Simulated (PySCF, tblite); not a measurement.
# C₉H₁₁OP: geometry, infrared bands and NMR shifts

What infrared bands and NMR shifts should C₉H₁₁OP (`C#CC[P@@](=O)(C#CC)C1CC1`) show?

Programs: tblite 0.8.0 and PySCF 2.14.0, with density-fitted response routines of our own. Each step states its level of theory. These are calculated values for one molecule in the gas phase, unless marked as measured. Atoms are numbered from 0 throughout.

## Step 1: The molecule as given

22 atoms, charge 0, multiplicity 1; geometry from: force field or distance geometry start.

Bonds of the start (Å): C0–C1 1.23, C1–C2 1.45, C2–P3 1.78, P3–O4 1.52, P3–C5 1.76, C5–C6 1.22, C6–C7 1.49, P3–C8 1.82, C8–C9 1.51, C9–C10 1.51, C10–C8 1.50, C0–H11 1.07, C2–H12 1.11, C2–H13 1.13, C7–H14 1.10, C7–H15 1.12, C7–H16 1.10, C8–H17 1.11, C9–H18 1.09, C9–H19 1.13, C10–H20 1.11, C10–H21 1.11.

## Step 2: Relaxing the molecule with GFN2-xTB

The job: settings as JSON, then the geometry in Å.

```
{"job": {"kind": "relax", "xc": "GFN2-xTB", "basis": "xTB"}, "charge": 0, "multiplicity": 1}
C     -0.674600     3.167600     1.023100
C     -0.849900     2.519700    -0.004000
C     -1.031400     1.748400    -1.223700
P     -0.479200     0.074400    -1.005100
O     -0.652400    -0.644800    -2.332000
C      1.203700     0.036100    -0.482700
C      2.374900     0.011500    -0.134400
C      3.794000    -0.046900     0.299300
C     -1.513700    -0.762200     0.234800
C     -2.045500    -2.122200    -0.162900
C     -1.005000    -1.998100     0.919900
H     -0.547200     3.756900     1.909800
H     -0.516700     2.270300    -2.050700
H     -2.138100     1.699200    -1.470500
H      3.822300     0.360200     1.317900
H      4.112500    -1.122000     0.351400
H      4.431900     0.522600    -0.390600
H     -2.246100    -0.125000     0.776600
H     -3.095400    -2.296200     0.087400
H     -1.645400    -2.562300    -1.121200
H     -1.315500    -2.094700     1.980800
H      0.006700    -2.373400     0.674400
```

Started as:

```console
$ OMP_NUM_THREADS=1 python probes_run.py task.json out
```

One launch serves the whole session: the jobs run in the order shown.

Output:

```text
step      E/eV     max force
  0    -852.73832    4.290
  1    -852.84430    7.137
  2    -853.04526    3.373
  3    -853.11992    2.547
  4    -853.17956    1.140
  5    -853.17423    1.728
  6    -853.21214    0.472
  7    -853.22459    0.357
  8    -853.24360    0.370
  9    -853.25137    0.278
 10    -853.26060    0.189
 11    -853.26773    0.222
 12    -853.27334    0.243
 13    -853.27628    0.152
 14    -853.27814    0.087
 15    -853.27958    0.120
 16    -853.28094    0.127
 17    -853.28216    0.113
 18    -853.28326    0.087
 19    -853.28437    0.106
 20    -853.28556    0.087
 21    -853.28670    0.081
 22    -853.28771    0.080
 23    -853.28873    0.109
 24    -853.29006    0.127
 25    -853.29182    0.121
 26    -853.29356    0.102
 27    -853.29484    0.067
 28    -853.29588    0.078
 29    -853.29703    0.083
 30    -853.29821    0.088
 31    -853.29916    0.060
 32    -853.29981    0.066
 33    -853.30040    0.061
 34    -853.30117    0.077
 35    -853.30209    0.091
 36    -853.30290    0.066
 37    -853.30354    0.059
 38    -853.30417    0.067
 39    -853.30497    0.075
 40    -853.30610    0.093
 41    -853.30748    0.089
 42    -853.30887    0.087
 43    -853.31015    0.085
 44    -853.31128    0.077
 45    -853.31233    0.069
 46    -853.31340    0.085
 47    -853.31458    0.094
 48    -853.31586    0.092
 49    -853.31720    0.088
 50    -853.31856    0.091
 51    -853.31987    0.074
 52    -853.32096    0.108
 53    -853.32196    0.056
 54    -853.32268    0.046
 55    -853.32324    0.048
 56    -853.32375    0.061
 57    -853.32460    0.078
 58    -853.32564    0.084
 59    -853.32683    0.075
 60    -853.32788    0.072
 61    -853.32878    0.068
 62    -853.32960    0.063
 63    -853.33040    0.085
 64    -853.33117    0.082
 65    -853.33185    0.052
 66    -853.33231    0.050
 67    -853.33270    0.055
 68    -853.33332    0.072
 69    -853.33392    0.076
 70    -853.33445    0.056
 71    -853.33481    0.035
 72    -853.33508    0.046
 73    -853.33536    0.040
 74    -853.33566    0.037
 75    -853.33595    0.037
 76    -853.33623    0.037
 77    -853.33652    0.048
 78    -853.33685    0.054
 79    -853.33729    0.050
 80    -853.33792    0.042
 81    -853.33825    0.051
 82    -853.33881    0.066
 83    -853.33950    0.069
 84    -853.34048    0.080
 85    -853.34162    0.083
 86    -853.34280    0.070
 87    -853.34395    0.103
 88    -853.34536    0.115
 89    -853.34718    0.123
 90    -853.34887    0.090
 91    -853.34991    0.079
 92    -853.35143    0.083
 93    -853.35261    0.080
 94    -853.35320    0.120
 95    -853.35424    0.073
 96    -853.35503    0.065
 97    -853.35609    0.052
 98    -853.35643    0.046
 99    -853.35671    0.041
100    -853.35694    0.047
101    -853.35726    0.053
102    -853.35753    0.053
103    -853.35778    0.041
104    -853.35798    0.105
105    -853.35830    0.049
106    -853.35871    0.074
107    -853.35926    0.090
108    -853.35944    0.135
109    -853.35963    0.028
110    -853.35972    0.043
111    -853.35988    0.076
112    -853.35999    0.034
113    -853.36015    0.024
114    -853.36025    0.033
115    -853.36036    0.029
116    -853.36049    0.025
117    -853.36062    0.028
118    -853.36077    0.031
119    -853.36091    0.027
120    -853.36103    0.020
121    -853.36113    0.023
122    -853.36124    0.030
123    -853.36137    0.029
124    -853.36153    0.027
125    -853.36166    0.026
126    -853.36175    0.029
127    -853.36184    0.018
128    -853.36190    0.017
129    -853.36197    0.022
130    -853.36207    0.030
131    -853.36220    0.036
132    -853.36232    0.032
133    -853.36244    0.020
134    -853.36252    0.018
135    -853.36259    0.026
136    -853.36268    0.031
137    -853.36279    0.029
138    -853.36290    0.030
139    -853.36302    0.025
140    -853.36311    0.024
141    -853.36319    0.018
142    -853.36325    0.015
143    -853.36331    0.018
144    -853.36336    0.016
145    -853.36341    0.014
146    -853.36345    0.013
147    -853.36349    0.015
148    -853.36354    0.016
149    -853.36359    0.017
150    -853.36365    0.021
151    -853.36372    0.020
152    -853.36380    0.018
153    -853.36390    0.017
154    -853.36400    0.017
155    -853.36409    0.021
156    -853.36416    0.028
157    -853.36422    0.024
158    -853.36426    0.014
159    -853.36429    0.012
160    -853.36432    0.011
161    -853.36435    0.014
162    -853.36437    0.012
163    -853.36439    0.009
```

The steps of the relaxation: (not every step is listed) (the energy doesn't fall at every step)

```csv
step,energy from step 0 (eV),largest force (eV/Å)
0,0.0000,4.2900
1,-0.1060,7.1374
2,-0.3069,3.3734
3,-0.3816,2.5473
4,-0.4412,1.1405
5,-0.4359,1.7284
6,-0.4738,0.4720
7,-0.4863,0.3574
8,-0.5053,0.3699
23,-0.5504,0.1086
38,-0.5658,0.0672
53,-0.5836,0.0561
68,-0.5950,0.0721
83,-0.6012,0.0691
98,-0.6181,0.0456
113,-0.6218,0.0243
128,-0.6236,0.0166
143,-0.6250,0.0178
158,-0.6259,0.0144
159,-0.6260,0.0119
160,-0.6260,0.0109
161,-0.6260,0.0140
162,-0.6260,0.0119
163,-0.6261,0.0087
```

Distances of close pairs at the start and the end, largest changes first:

```csv
bond,before (Å),after (Å),change (Å)
C2–P3,1.776,1.846,+0.070
P3–O4,1.519,1.467,-0.052
C9–H19,1.128,1.081,-0.047
C6–C7,1.485,1.442,-0.043
C2–H13,1.135,1.096,-0.039
C7–H15,1.122,1.090,-0.033
C8–H17,1.112,1.081,-0.030
C0–C1,1.227,1.197,-0.030
```

The next job starts from the end point, and lists it.

## Step 3: Vibrational analysis with GFN2-xTB

The job: settings as JSON, then the geometry in Å.

```
{"job": {"kind": "ir", "xc": "GFN2-xTB", "basis": "xTB"}, "charge": 0, "multiplicity": 1}
C     -0.792616     2.940882     0.918584
C     -0.876924     2.308598    -0.094215
C     -0.959324     1.509479    -1.287191
P     -0.284367    -0.189955    -1.030728
O     -0.345078    -1.016575    -2.240788
C      1.346409     0.078410    -0.398877
C      2.490208     0.172608    -0.033379
C      3.848065     0.314773     0.432167
C     -1.199124    -0.852069     0.391784
C     -2.441299    -1.620584     0.048237
C     -1.223232    -2.347365     0.504453
H     -0.726031     3.511333     1.796049
H     -0.391358     1.963018    -2.106221
H     -1.999419     1.386533    -1.609976
H      3.858348     0.787435     1.413866
H      4.317158    -0.666127     0.503125
H      4.416018     0.929191    -0.265596
H     -1.177347    -0.251299     1.290532
H     -3.289776    -1.547552     0.712530
H     -2.699330    -1.698975    -0.998759
H     -1.211995    -2.788048     1.490234
H     -0.669397    -2.904325    -0.238250
```

Output:

```text
mode    cm-1     km/mol
  1     -24.5      0.01
  2      29.6      0.42
  3      37.0      0.33
  4      64.0      1.43
  5      69.1      2.02
  6     103.0      2.38
  7     150.9      1.52
  8     182.1      3.28
  9     234.6      2.59
 10     256.7      5.63
 11     275.1      2.33
 12     293.0      1.51
 13     297.5      0.51
 14     325.3      0.81
 15     361.9     12.06
 16     396.6     23.31
 17     441.0     25.59
 18     555.2     36.31
 19     633.9     27.93
 20     640.6     74.86
 21     672.6     52.90
 22     763.5     79.84
 23     786.0    105.90
 24     807.2      6.02
 25     835.4     24.49
 26     965.4      0.30
 27     985.4     26.89
 28    1005.7      8.48
 29    1012.7      6.48
 30    1013.3     20.28
 31    1016.5      6.77
 32    1067.4      3.09
 33    1068.1      3.26
 34    1070.3      3.98
 35    1090.3      0.95
 36    1103.7      5.19
 37    1151.3      0.13
 38    1172.9      3.94
 39    1208.1      1.16
 40    1264.6    287.67
 41    1330.2      9.92
 42    1379.9      3.92
 43    1387.0      5.20
 44    1422.8      0.29
 45    1441.7      7.56
 46    1442.7      9.19
 47    1475.0      1.03
 48    2292.2     21.52
 49    2327.0    187.64
 50    2912.9     12.07
 51    2927.5     10.39
 52    3008.1     13.40
 53    3008.9     12.52
 54    3014.4     16.33
 55    3055.2     12.01
 56    3073.6     12.90
 57    3076.6     10.77
 58    3082.8     13.05
 59    3099.4     46.68
 60    3399.9      7.13
```

The strongest bands and the atoms that carry them (share of the mass-weighted mode):

```csv
cm⁻¹,km/mol,atoms
555,36.3,"P3 34 %, C7 17 %"
641,74.9,"H11 76 %, C0 11 %"
673,52.9,"C8 23 %, P3 20 %, H11 18 %"
764,79.8,"C2 37 %, P3 31 %, H13 14 %"
786,105.9,"C2 24 %, H12 23 %, P3 18 %, H13 13 %"
1265,287.7,"O4 58 %, P3 37 %"
2327,187.6,"C6 53 %, C5 45 %"
3099,46.7,"H20 34 %, H18 25 %, H21 17 %, H19 13 %"
```

## Step 4: NMR shieldings: PBE0/pcSseg-1

The job, as its differences from that of step 3:

```diff
@@ -1,2 +1,2 @@
-{"job": {"kind": "ir", "xc": "GFN2-xTB", "basis": "xTB"}, "charge": 0, "multiplicity": 1}
+{"job": {"kind": "nmr", "xc": "PBE0", "basis": "pcSseg-1"}, "charge": 0, "multiplicity": 1}
 C     -0.792616     2.940882     0.918584
```

With the program's defaults for keys left out, this is: GIAO PBE0/pcSseg-1 NMR shielding, non-relativistic, gas phase.

Output:

```text
coarse grid: 19304 points
cycle   1  E = -765.0436692767  dE =  1.975e+00  |g| = 9.882e-01  |ddm| = 4.909e+00
cycle   2  E = -764.4772671958  dE =  5.664e-01  |g| = 1.929e+00  |ddm| = 3.926e+00
cycle   3  E = -765.2237426014  dE = -7.465e-01  |g| = 2.924e-01  |ddm| = 3.175e+00
cycle   4  E = -765.2428464126  dE = -1.910e-02  |g| = 9.020e-02  |ddm| = 4.205e-01
cycle   5  E = -765.2436347242  dE = -7.883e-04  |g| = 6.923e-02  |ddm| = 1.103e-01
cycle   6  E = -765.2447882736  dE = -1.154e-03  |g| = 1.138e-02  |ddm| = 5.643e-02
cycle   7  E = -765.2448178887  dE = -2.962e-05  |g| = 3.449e-03  |ddm| = 1.541e-02
cycle   8  E = -765.2448207391  dE = -2.850e-06  |g| = 7.317e-04  |ddm| = 4.350e-03
final grid: 183104 points
cycle   9  E = -765.3248273397  dE = -4.514e-05  |g| = 1.178e-02  |ddm| = 6.124e-02
cycle  10  E = -765.3247850214  dE =  4.232e-05  |g| = 1.884e-02  |ddm| = 3.133e-02
cycle  11  E = -765.3248571201  dE = -7.210e-05  |g| = 3.137e-03  |ddm| = 2.204e-02
cycle  12  E = -765.3248590088  dE = -1.889e-06  |g| = 3.258e-04  |ddm| = 3.172e-03
cycle  13  E = -765.3248590094  dE = -5.978e-10  |g| = 3.323e-04  |ddm| = 6.615e-04
cycle  14  E = -765.3248590357  dE = -2.631e-08  |g| = 7.306e-05  |ddm| = 2.761e-04
cycle  15  E = -765.3248590370  dE = -1.289e-09  |g| = 1.529e-05  |ddm| = 8.124e-05
cycle  16  E = -765.3248590370  dE = -4.320e-11  |g| = 7.954e-06  |ddm| = 2.104e-05
converged SCF energy = -765.3248590370

GIAO shielding tensors (ppm)
atom      isotropic    diamagn.    paramagn.     s11        s22        s33       span
  0 C      108.349     260.187    -151.838     35.641     37.001    252.405    216.764
  1 C      104.894     265.659    -160.765     10.422     12.238    292.024    281.602
  2 C      160.100     256.033     -95.933    140.147    159.534    180.618     40.471
  3 P      325.583     964.590    -639.008    243.514    259.767    473.467    229.952
  4 O      243.814     392.382    -148.568    148.614    272.741    310.086    161.472
  5 C      104.790     273.957    -169.167     16.335     21.732    276.303    259.968
  6 C       79.784     274.523    -194.739     -8.726     -1.615    249.694    258.420
  7 C      181.547     255.620     -74.073    173.280    173.374    197.985     24.705
  8 C      175.019     253.848     -78.829    140.621    164.884    219.551     78.930
  9 C      184.338     256.628     -72.290    159.706    181.136    212.172     52.466
 10 C      184.082     252.835     -68.753    158.484    181.778    211.983     53.499
 11 H       30.217      35.985      -5.768     24.842     25.195     40.613     15.771
 12 H       28.820      28.446       0.374     24.811     27.300     34.349      9.539
 13 H       28.980      29.095      -0.115     25.378     27.634     33.927      8.549
 14 H       29.590      31.646      -2.055     24.380     28.221     36.170     11.789
 15 H       29.552      29.036       0.516     24.275     27.875     36.507     12.231
 16 H       29.565      27.772       1.793     24.346     27.706     36.642     12.296
 17 H       30.259      34.839      -4.580     23.223     28.962     38.591     15.368
 18 H       31.122      30.868       0.254     25.551     25.995     41.820     16.269
 19 H       30.875      31.433      -0.558     24.653     29.028     38.943     14.290
 20 H       30.982      31.093      -0.111     25.529     25.946     41.471     15.942
 21 H       30.714      31.317      -0.603     24.606     28.645     38.893     14.287
```

Run time: 75 s. Hardware: 1 thread of Arm Neoverse V1, shared host; peak memory 1.1 GiB.

The references, computed at this level on geometries of the same kind, shield at (ppm): 1H TMS 31.72, 13C TMS 186.9, 17O H2O 336.1, 31P H3PO4 318.4. Their shielding less the atom's gives the shift. The references are single molecules in the gas phase, so shifts against H2O, NH3 or PH3 are not on the usual liquid scales. Atoms listed in one row are averaged.

```csv
atoms,environment,σ (ppm),δ (ppm),δ scaled to CDCl3
C6,alkyne carbon,79.8,107.1,102.7
C5,alkyne carbon,104.8,82.1,78.2
C1,alkyne carbon,104.9,82.0,78.1
C0,terminal alkyne carbon,108.3,78.6,74.8
C2,propargylic sp3 CH2 bonded to P,160.1,26.8,24.3
C8,three-membered-ring carbon,175.0,11.9,9.7
C7,propargylic methyl carbon,181.5,5.4,3.3
C10,three-membered-ring carbon,184.1,2.8,0.9
C9,three-membered-ring carbon,184.3,2.6,0.6
H12,hydrogen on a propargylic sp3 CH2 bonded to P,28.82,2.90,2.84
H13,hydrogen on a propargylic sp3 CH2 bonded to P,28.98,2.74,2.69
"H14, H15, H16",hydrogen on a propargylic methyl carbon,29.57,2.15,2.13
H11,hydrogen on a terminal alkyne carbon,30.22,1.50,1.52
H17,hydrogen on a three-membered-ring carbon,30.26,1.46,1.48
H21,hydrogen on a three-membered-ring carbon,30.71,1.00,1.05
H19,hydrogen on a three-membered-ring carbon,30.87,0.84,0.90
H20,hydrogen on a three-membered-ring carbon,30.98,0.73,0.80
H18,hydrogen on a three-membered-ring carbon,31.12,0.59,0.67
P3,"phosphorus bonded to 3 C, O",325.6,-7.2,–
O4,P=O oxygen,243.8,92.3,–
```

The scaled column applies a straight-line fit of computed shieldings to shifts measured in CDCl3 (root-mean-square error 0.16 ppm for H, 1.9 ppm for C).

The run also stored atomic charges by several schemes (e):

```csv
atoms,Mulliken,IAO,Hirshfeld,ESP fit
C0,-0.37,-0.25,-0.12,-0.60
C1,0.15,-0.03,-0.04,0.28
C2,-0.30,-0.52,-0.10,-0.68
P3,0.98,1.57,0.45,1.10
O4,-0.59,-0.91,-0.39,-0.62
C5,-0.17,-0.40,-0.13,-0.60
C6,-0.35,0.03,0.00,0.36
C7,-0.18,-0.44,-0.09,-0.58
C8,-0.47,-0.41,-0.09,-0.32
C9,-0.19,-0.29,-0.08,-0.23
C10,-0.18,-0.28,-0.08,-0.33
```

Mayer bond orders: C0–C1 2.55, C1–C2 1.03, C2–P3 0.94, P3–O4 1.87, P3–C5 0.80, C5–C6 2.71, C6–C7 1.22, P3–C8 0.91, C8–C9 0.93, C9–C10 0.98, C10–C8 0.94.

Ring of atoms C8, C9, C10: NICS(0) -45.3, NICS(1) -9.2, NICS(1)zz -24.2 ppm.

In rings of three or four atoms NICS is ruled by the nearby σ bonds, so it says little on aromaticity.

Orbitals, density, ELF and potential are computed afterwards from the orbital file.

Frontier orbitals at PBE0/pcSseg-1, with the share of their density that lies nearest to each atom:

```csv
orbital,energy (eV),lies on
HOMO,-7.43,O4 29 %; C0 20 %; C1 12 %
LUMO,0.02,"C5, C6 about 24 % each; P3 13 %; O4 8 %"
```

ELF in a plane through or near 6 of the atoms.

Ten even steps from ' ' (0.00) to '@' (1.00):
```
                                                        
                                                        
                        ..::::                          
                      --==++++--..                      
                    ::++**####++--                      
                    --**%%==..**==                      
                    ..++##::::**::                      
                        ::++++--                        
                ..----::          ......                
        ..::....==**####**..::********==--::            
      ..--**++++##++%%##**::==%%::####==**++::          
        --++++::%%==%%##**..::##++**--%%++++..          
        ..%%@@%%--==++++::    ==##::%%%%++::            
        ++@@@@@@..  ..::      ++%%==****--..            
        --@@@@@@              ++%%%%==::                
            ..                ..--::                    
                                                        
                                                        
                                                        
                                                        
```
The map spans 14.1 Å across and 11.9 Å up, centred on the molecule. Atoms in the plane (x, y in Å): C1 (0.1, 2.5), C7 (-3.8, -0.9), C8 (1.4, -0.5), C9 (2.8, -0.8), C10 (1.9, -1.9), H15 (-3.9, -2.0).

On the surface of density 0.002 e/bohr³ the electrostatic potential runs from -2.24 V near O4 to 1.38 V near H11.

## Step 5: Summary of results

| quantity | value |
| --- | --- |
| strongest single infrared mode (GFN2-xTB) | 1265 cm⁻¹, 288 km/mol |
| zero-point energy (GFN2-xTB) | 105.2 kcal/mol |
| 13C shifts against TMS (PBE0/pcSseg-1) | 107.1, 82.1, 82.0, 78.6, 26.8, 11.9, 5.4, 2.8, 2.6 ppm |
| 1H shifts against TMS (PBE0/pcSseg-1) | 2.90, 2.74, 2.15, 1.50, 1.46, 1.00, 0.84, 0.73, 0.59 ppm |
| 31P shifts against H3PO4 (PBE0/pcSseg-1) | -7.2 ppm |
| 17O shifts against H2O (PBE0/pcSseg-1) | 92.3 ppm |
| surface potential, least and greatest | -2.24 V and 1.38 V |

In words: The optimisation took 163 steps and gained 0.626 eV; among the bonded pairs, C2–P3 changed most, from 1.776 to 1.846 Å. The lowest mode is imaginary (24i cm⁻¹), so the xTB geometry is not a minimum. The strongest single mode, at 1265 cm⁻¹, moves mainly O4 and P3. GFN2-xTB is a fitted tight-binding method: band positions and strengths are rough. Its intensities can rank the bands wrongly. At PBE0/pcSseg-1: The widest tensor belongs to C1: span 282 ppm, with a paramagnetic part of -161 ppm.
